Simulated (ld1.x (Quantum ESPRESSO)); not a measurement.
# Pseudopotential generation for arsenic: TM, PBE

Do these settings give a usable potential? It is generated, then checked for transferability, scattering, ghosts and hardness.

The numbers are computed with ld1.x (Quantum ESPRESSO) 7.5 (PBE, scalar-relativistic, spin-unpolarised reference atom).

### Step 1. The design

The settings as typed:

| Property | Result |
| --- | --- |
| element | arsenic (As, Z = 33) |
| type | norm-conserving Troullier–Martins (Kleinman–Bylander form) |
| frozen core | [Ar] 3d10 |
| valence charge | 5 |
| reference configuration | 4s2 4p2.5 (charge +0.5) |
| partial waves | 4p (bound): rc 1.50 bohr; 4s (bound): rc 1.16 bohr |
| local potential | the s channel |
| core correction | not asked for |

An earlier all-electron run gives the scale for the radii.

All-electron outer shells of the reference configuration (PBE, scalar-relativistic, ld1.x):

```
shell  level (eV)  outermost node (bohr)  outermost maximum (bohr)
   3d      -45.27                      –                      0.47
   4s      -18.74                   0.73                      1.61
   4p       -9.09                   0.78                      1.95
   4d       -0.80                   0.96                      5.49
```

### Step 2. Generating the potential

File As.in:

```
 &input
   title='As', zed=33., rel=1, dft='PBE', iswitch=3,
   config='[Ar] 3d10 4s2 4p2.5',
   nld=2, rlderiv=1.65, eminld=-3.0, emaxld=5.0, deld=0.02
 /
 &inputp
   pseudotype=2, tm=.true., lloc=0,
   nlcc=.false.,
   file_pseudopw='As.UPF', file_wfcaegen='ae.wfc', file_wfcncgen='nc.wfc', file_beta='beta', file_chi='chi'
 /
2
4P  2  1   2.50   0.00  1.50  1.50  0.0
4S  1  0   2.00   0.00  1.16  1.16  0.0
 &test
   configts(1)='4s2 4p2.5'
 /
```

The run is started by

```console
$ ld1.x < As.in > As.out
```

The output, As.out (without the banner and most projector matrices):

```text
     Program LD1 v.7.5
     --------------------------- All-electron run ----------------------------

     As
     scalar relativistic calculation

     atomic number is 33.00
     dft =PBE   lsd =0 sic =0 latt =0  beta=0.20 tr2=1.0E-14
     Exchange-correlation= PBE
                           (   1   4   3   4   0   0   0)
     mesh =1209 r(mesh) =  99.83237 a.u. xmin = -7.00 dx = 0.01250
     1 Ry =  13.60569312 eV, c = 137.03599908

     n l     nl                  e(Ry)          e(Ha)          e(eV)
     1 0     1S 1( 2.00)      -861.7127      -430.8564    -11724.1987
     2 0     2S 1( 2.00)      -109.6159       -54.8080     -1491.4004
     2 1     2P 1( 6.00)       -96.1581       -48.0790     -1308.2970
     3 0     3S 1( 2.00)       -14.3274        -7.1637      -194.9341
     3 1     3P 1( 6.00)       -10.1653        -5.0826      -138.3059
     3 2     3D 1(10.00)        -3.3271        -1.6635       -45.2674
     4 0     4S 1( 2.00)        -1.3774        -0.6887       -18.7402
     4 1     4P 1( 2.50)        -0.6683        -0.3341        -9.0922

     final scf error:  4.7E-15 reached in  37 iterations

     Etot =   -4521.355539 Ry,   -2260.677769 Ha,  -61516.175960 eV

     Ekin =    4608.435191 Ry,    2304.217595 Ha,   62700.954985 eV
     Encl =  -10887.462000 Ry,   -5443.731000 Ha, -148131.466859 eV
     Eh   =    1924.643238 Ry,     962.321619 Ha,   26186.105269 eV
     Exc  =    -166.971968 Ry,     -83.485984 Ha,   -2271.769355 eV

     normalization and overlap integrals

     s(1S/1S) =  1.000000  <r> =   0.0455  <r2> =    0.0028  r(max) =   0.0296
     s(2S/2S) =  1.000000  <r> =   0.2028  <r2> =    0.0485  r(max) =   0.1701
     s(2P/2P) =  1.000000  <r> =   0.1772  <r2> =    0.0385  r(max) =   0.1358
     s(3S/3S) =  1.000000  <r> =   0.5983  <r2> =    0.4125  r(max) =   0.5239
     s(3P/3P) =  1.000000  <r> =   0.6171  <r2> =    0.4476  r(max) =   0.5239
     s(3D/3D) =  1.000000  <r> =   0.6779  <r2> =    0.5813  r(max) =   0.4740
     s(4S/4S) =  1.000000  <r> =   1.9081  <r2> =    4.1808  r(max) =   1.6136
     s(4P/4P) =  1.000000  <r> =   2.4206  <r2> =    6.8641  r(max) =   1.9464

     ------------------------ End of All-electron run ------------------------

     --------------------- Generating NC pseudopotential ---------------------

      Generating local pot.: lloc=0, matching radius rcloc =   1.1600

      Wfc   4P  rcut= 1.497  Using Troullier-Martins method

     ------------------- End of pseudopotential generation -------------------

     [... the all-electron block is printed once more ...]


     Computing logarithmic derivative in   1.64421
     Computing logarithmic derivative in   1.64421
     Computing the partial wave expansion
       no projector for channel:   0
     R is outside the sphere for l=    1 j= 0.00

     ---------------------- Testing the pseudopotential ----------------------

     As
     scalar relativistic calculation

     atomic number is 33.00   valence charge is  5.00
     dft =PBE   lsd =0 sic =0 latt =0  beta=0.20 tr2=1.0E-14
     mesh =1209 r(mesh) =  99.83237 xmin = -7.00 dx = 0.01250

     n l     nl             e AE (Ry)        e PS (Ry)    De AE-PS (Ry)
     1 0     4S   1( 2.00)       -1.37738       -1.37737       -0.00001
     2 1     4P   1( 2.50)       -0.66826       -0.66826       -0.00001

     eps = 2.7E-15  iter = 21

     Etot =   -4521.355539 Ry,   -2260.677769 Ha,  -61516.175960 eV
     Etotps =   -12.035981 Ry,      -6.017991 Ha,    -163.757866 eV

     Ekin =       4.168777 Ry,       2.084388 Ha,      56.719098 eV
     Encl =     -21.816825 Ry,     -10.908413 Ha,    -296.833032 eV
     Ehrt =       8.359984 Ry,       4.179992 Ha,     113.743379 eV
     Ecxc =      -2.582359 Ry,      -1.291179 Ha,     -35.134779 eV
     Epseu=      -0.165558 Ry,      -0.082779 Ha,      -2.252533 eV

     ---------------------- End of pseudopotential test ----------------------
```

Wall time 4 s (1 thread of Intel Xeon Platinum 8559C, shared host). (Generation and the later configuration tests together.)

All-electron and pseudo partial waves u(r) = r·R(r), from the program's wave files:

| r (bohr) | 4s AE | 4s PS |
| --- | --- | --- |
| 0.075 | 0.0854 | 0.0684 |
| 0.150 | 0.2301 | 0.1301 |
| 0.225 | 0.0503 | 0.1795 |
| 0.300 | -0.1846 | 0.2130 |
| 0.375 | -0.3376 | 0.2304 |
| 0.450 | -0.3827 | 0.2356 |
| 0.525 | -0.3399 | 0.2346 |
| 0.600 | -0.2395 | 0.2345 |
| 0.675 | -0.1086 | 0.2416 |
| 0.750 | 0.0332 | 0.2616 |
| 0.825 | 0.1730 | 0.2991 |
| 0.900 | 0.3028 | 0.3570 |
| 0.975 | 0.4183 | 0.4335 |
| 1.050 | 0.5175 | 0.5194 |
| 1.125 | 0.6003 | 0.6003 |
| 1.200 | 0.6670 | 0.6670 |
| 1.275 | 0.7189 | 0.7189 |
| 1.350 | 0.7575 | 0.7575 |
| 1.425 | 0.7842 | 0.7842 |
| 1.500 | 0.8004 | 0.8004 |
| 1.575 | 0.8077 | 0.8077 |
| 1.650 | 0.8073 | 0.8073 |
| 1.725 | 0.8003 | 0.8003 |
| 1.800 | 0.7879 | 0.7879 |
| 1.875 | 0.7710 | 0.7710 |
| 1.950 | 0.7506 | 0.7506 |

### Step 3. Testing the new file in other configurations

File As.test.in:

```
 &input
   title='As', zed=33., rel=1, dft='PBE', iswitch=2,
   config='[Ar] 3d10 4s2 4p2.5'
 /
 &test
   file_pseudo='As.UPF', nconf=8,
   configts(1)='4s2 4p2.5',
   configts(2)='4s2 4p3',
   configts(3)='4s2 4p2',
   configts(4)='4s2 4p1',
   configts(5)='4s1 4p3',
   configts(6)='4s2 4p3.3',
   configts(7)='4s0 4p5',
   configts(8)='4s1 4p4'
 /
```

The run is started by

```console
$ ld1.x < As.test.in > As.test.out
```

As.test.out, the pseudopotential blocks:

```text
     ---------------------- Testing the pseudopotential ----------------------

     As
     scalar relativistic calculation

     atomic number is 33.00   valence charge is  5.00
     dft =PBE   lsd =0 sic =0 latt =0  beta=0.20 tr2=1.0E-14
     mesh =1209 r(mesh) =  99.83237 xmin = -7.00 dx = 0.01250

     n l     nl             e AE (Ry)        e PS (Ry)    De AE-PS (Ry)
     1 0     4S   1( 2.00)       -1.37738       -1.37737       -0.00001
     2 1     4P   1( 2.50)       -0.66826       -0.66826       -0.00001

     eps = 2.7E-15  iter = 21

     Etot =   -4521.355539 Ry,   -2260.677769 Ha,  -61516.175960 eV
     Etotps =   -12.035981 Ry,      -6.017991 Ha,    -163.757866 eV

     Ekin =       4.168777 Ry,       2.084388 Ha,      56.719098 eV
     Encl =     -21.816825 Ry,     -10.908413 Ha,    -296.833032 eV
     Ehrt =       8.359984 Ry,       4.179992 Ha,     113.743379 eV
     Ecxc =      -2.582359 Ry,      -1.291179 Ha,     -35.134779 eV
     Epseu=      -0.165558 Ry,      -0.082779 Ha,      -2.252533 eV

     ---------------------- End of pseudopotential test ----------------------

     ---------------------- Testing the pseudopotential ----------------------

     As
     [...]
     n l     nl             e AE (Ry)        e PS (Ry)    De AE-PS (Ry)
     1 0     4S   1( 2.00)       -1.06528       -1.06469       -0.00060
     2 1     4P   1( 3.00)       -0.38182       -0.38163       -0.00019

     eps = 7.7E-15  iter = 25

     Etot =   -4521.616832 Ry,   -2260.808416 Ha,  -61519.731037 eV
     Etotps =   -12.297260 Ry,      -6.148630 Ha,    -167.312745 eV
     dEtot_ae =      -0.261293 Ry
     dEtot_ps =      -0.261279 Ry,   Delta E=      -0.000015 Ry

     [...]
     ---------------------- End of pseudopotential test ----------------------

     ---------------------- Testing the pseudopotential ----------------------

     As
     [...]
     n l     nl             e AE (Ry)        e PS (Ry)    De AE-PS (Ry)
     1 0     4S   1( 2.00)       -1.71657       -1.71736        0.00080
     2 1     4P   1( 2.00)       -0.98044       -0.98071        0.00027

     eps = 5.6E-16  iter = 19

     Etot =   -4520.944389 Ry,   -2260.472195 Ha,  -61510.581986 eV
     Etotps =   -11.624710 Ry,      -5.812355 Ha,    -158.162231 eV
     dEtot_ae =       0.411150 Ry
     dEtot_ps =       0.411272 Ry,   Delta E=      -0.000122 Ry

     [...]
     ---------------------- End of pseudopotential test ----------------------

     ---------------------- Testing the pseudopotential ----------------------

     As
     [...]
     n l     nl             e AE (Ry)        e PS (Ry)    De AE-PS (Ry)
     1 0     4S   1( 2.00)       -2.45831       -2.46041        0.00211
     2 1     4P   1( 1.00)       -1.66610       -1.66606       -0.00004

     eps = 2.8E-15  iter = 17

     Etot =   -4519.627442 Ry,   -2259.813721 Ha,  -61492.664003 eV
     Etotps =   -10.307248 Ry,      -5.153624 Ha,    -140.237252 eV
     dEtot_ae =       1.728097 Ry
     dEtot_ps =       1.728733 Ry,   Delta E=      -0.000636 Ry

     [...]
     ---------------------- End of pseudopotential test ----------------------

     ---------------------- Testing the pseudopotential ----------------------

     As
     [...]
     n l     nl             e AE (Ry)        e PS (Ry)    De AE-PS (Ry)
     1 0     4S   1( 1.00)       -1.78309       -1.78243       -0.00066
     2 1     4P   1( 3.00)       -1.03360       -1.03508        0.00147

     eps = 9.3E-15  iter = 20

     Etot =   -4520.201533 Ry,   -2260.100767 Ha,  -61500.474919 eV
     Etotps =   -10.882397 Ry,      -5.441199 Ha,    -148.062555 eV
     dEtot_ae =       1.154005 Ry
     dEtot_ps =       1.153584 Ry,   Delta E=       0.000421 Ry

     [...]
     ---------------------- End of pseudopotential test ----------------------

     ---------------------- Testing the pseudopotential ----------------------

     As
     [...]
     n l     nl             e AE (Ry)        e PS (Ry)    De AE-PS (Ry)
     1 0     4S   1( 2.00)       -0.89417       -0.89337       -0.00080
     2 1     4P   1( 3.30)       -0.22500       -0.22478       -0.00022

     eps = 1.2E-15  iter = 28

     Etot =   -4521.707525 Ry,   -2260.853762 Ha,  -61520.964971 eV
     Etotps =   -12.387902 Ry,      -6.193951 Ha,    -168.545992 eV
     dEtot_ae =      -0.351986 Ry
     dEtot_ps =      -0.351921 Ry,   Delta E=      -0.000065 Ry

     [...]
     ---------------------- End of pseudopotential test ----------------------

     ---------------------- Testing the pseudopotential ----------------------

     As
     [...]
     n l     nl             e AE (Ry)        e PS (Ry)    De AE-PS (Ry)
     1 0     4S   1( 0.00)       -1.18898       -1.17888       -0.01011  !
     2 1     4P   1( 5.00)       -0.47285       -0.47365        0.00080

     eps = 4.2E-15  iter = 16

     Etot =   -4520.216237 Ry,   -2260.108119 Ha,  -61500.674977 eV
     Etotps =   -10.904910 Ry,      -5.452455 Ha,    -148.368858 eV
     dEtot_ae =       1.139301 Ry
     dEtot_ps =       1.131071 Ry,   Delta E=       0.008230 Ry

     [...]
     ---------------------- End of pseudopotential test ----------------------

     ---------------------- Testing the pseudopotential ----------------------

     As
     [...]
     n l     nl             e AE (Ry)        e PS (Ry)    De AE-PS (Ry)
     1 0     4S   1( 1.00)       -1.12970       -1.12716       -0.00255
     2 1     4P   1( 4.00)       -0.42908       -0.42955        0.00047

     eps = 7.3E-15  iter = 26

     Etot =   -4520.924689 Ry,   -2260.462344 Ha,  -61510.313946 eV
     Etotps =   -11.606574 Ry,      -5.803287 Ha,    -157.915490 eV
     dEtot_ae =       0.430850 Ry
     dEtot_ps =       0.429407 Ry,   Delta E=       0.001443 Ry

     [...]
     ---------------------- End of pseudopotential test ----------------------
```

Excitation and ionisation energies from 4s2 4p2.5, with the error of the potential.

| valence configuration | charge | ΔE all-electron (eV) | error AE − PS (meV) |
| --- | --- | --- | --- |
| 4s2 4p3 | 0 | -3.555 | -0.2 |
| 4s2 4p2 | +1 | 5.594 | -1.7 |
| 4s2 4p1 | +2 | 23.512 | -8.7 |
| 4s1 4p3 | +1 | 15.701 | +5.7 |
| 4s2 4p3.3 | -0.3 | -4.789 | -0.9 |
| 4s0 4p5 | 0 | 15.501 | +112 |
| 4s1 4p4 | 0 | 5.862 | +20 |

### Step 4. Logarithmic derivatives

Taken from the files of the generation run. The phase is arctan(r·u′/u) with u = r·R, unwrapped, with energies in Ry. A pole is an energy at which the radial function vanishes at the test radius. The pseudo phase is shifted by a multiple of π to meet the all-electron one at the reference energy. Levels narrower than the energy grid can be missing from the poles. The last column is the largest difference on the grid between −1 and +1 Ry.

```tsv
channel	radius (bohr)	reference (Ry)	poles AE	poles PS	window around the reference with phases within 0.05 rad (Ry)	largest difference near zero (rad)
s	1.64	-1.38	4.40	2.29	below 1.0	0.046
p	1.64	-0.67	none	none	below 1.0	0.046
```

Phases (rad) along the scan:

| E (Ry) | s AE | s PS | p AE | p PS |
| --- | --- | --- | --- | --- |
| -3.00 | 0.891 | 0.881 | 1.122 | 1.139 |
| -2.52 | 0.731 | 0.723 | 1.067 | 1.080 |
| -2.04 | 0.481 | 0.476 | 0.992 | 1.002 |
| -1.56 | 0.105 | 0.104 | 0.887 | 0.893 |
| -1.08 | -0.351 | -0.353 | 0.732 | 0.734 |
| -0.60 | -0.736 | -0.747 | 0.496 | 0.496 |
| -0.12 | -0.994 | -1.016 | 0.144 | 0.152 |
| 0.36 | -1.158 | -1.192 | -0.287 | -0.259 |
| 0.84 | -1.268 | -1.314 | -0.670 | -0.624 |
| 1.32 | -1.346 | -1.408 | -0.938 | -0.883 |
| 1.80 | -1.404 | -1.488 | -1.113 | -1.056 |
| 2.28 | -1.448 | -1.569 | -1.230 | -1.173 |
| 2.76 | -1.484 | -1.674 | -1.313 | -1.256 |
| 3.24 | -1.514 | -1.880 | -1.374 | -1.318 |
| 3.72 | -1.540 | -2.735 | -1.422 | -1.365 |
| 4.20 | -1.562 | -4.105 | -1.460 | -1.402 |
| 4.68 | -1.582 | -4.402 | -1.491 | -1.432 |

### Step 5. Plane-wave convergence, by spherical Bessel functions

This step uses the generator's waves and projectors in a separate script. Basis: spherical Bessel functions vanishing at 20 bohr, q² up to the cutoff; potential fixed at the reference.

All-electron valence levels (Ry): 4p -0.6683, 4s -1.3774. The lowest levels of each channel (Ry) by cutoff; the last column sums, over occupied levels, occupation times the distance from the level at 400 Ry. A positive value at high cutoff is not a bound level.

| cutoff (Ry) | p #1 | p #2 | s #1 | d #1 | f #1 | Σ f·Δε (mRy) |
| --- | --- | --- | --- | --- | --- | --- |
| 8 | -0.6611 | -0.0858 | -1.1909 | -0.0643 | 0.0354 | 390.7 |
| 15 | -0.6627 | -0.0860 | -1.2543 | -0.0645 | 0.0354 | 260.0 |
| 21 | -0.6671 | -0.1568 | -1.2576 | -0.0651 | 0.0354 | 242.3 |
| 35 | -3.2713 | -0.6657 | -1.3132 | -0.0660 | 0.0354 | 134.5 |
| 50 | -3.8899 | -0.6678 | -1.3668 | -0.0661 | 0.0354 | 22.2 |
| 60 | -5.3403 | -0.6678 | -1.3725 | -0.0662 | 0.0354 | 10.7 |
| 70 | -6.9382 | -0.6679 | -1.3729 | -0.0662 | 0.0354 | 9.7 |
| 90 | -7.8659 | -0.6682 | -1.3746 | -0.0663 | 0.0354 | 5.7 |
| 120 | -8.3203 | -0.6682 | -1.3759 | -0.0663 | 0.0354 | 3.0 |
| 160 | -8.6328 | -0.6683 | -1.3766 | -0.0664 | 0.0354 | 1.5 |
| 180 | -8.6728 | -0.6683 | -1.3769 | -0.0664 | 0.0354 | 1.0 |
| 230 | -8.8221 | -0.6683 | -1.3770 | -0.0664 | 0.0354 | 0.7 |
| 400 | -8.8721 | -0.6683 | -1.3773 | -0.0664 | 0.0354 | 0.0 |

The sum stays within 10 mRy from 70 Ry and within 1 mRy from 180 Ry. The sum leaves out empty levels, which can need more. Ghost test: ghost state, bound below the all-electron valence or empty levels of the same l: p at -120.7 eV.

### Step 6. What came out

| quantity | value |
| --- | --- |
| cutoffs for 10 and 1 mRy, occupied levels | 70 Ry and 180 Ry |
| bound ghosts | p at -120.71 eV |
| largest test error (AE − PS) | +112 meV, for 4s0 4p5 |
| largest phase difference near zero energy, channels read | 0.046 rad |

What this shows: A bound ghost (p) makes it unfit for use: electrons can fall into a state that the atom doesn't have. By total energies transferability is poor: the largest error is 112 meV on 15.5 eV, for 4s0 4p5. By its cutoff, 70 Ry for the looser tolerance, it is of middling hardness. The tighter tolerance needs 180 Ry, and converged work needs a cutoff nearer that. The slowest occupied level is 4s: taken alone it needs 160 Ry to come within 1 mRy, against 45 Ry for 4p. All of this concerns the isolated atom, not yet a solid.
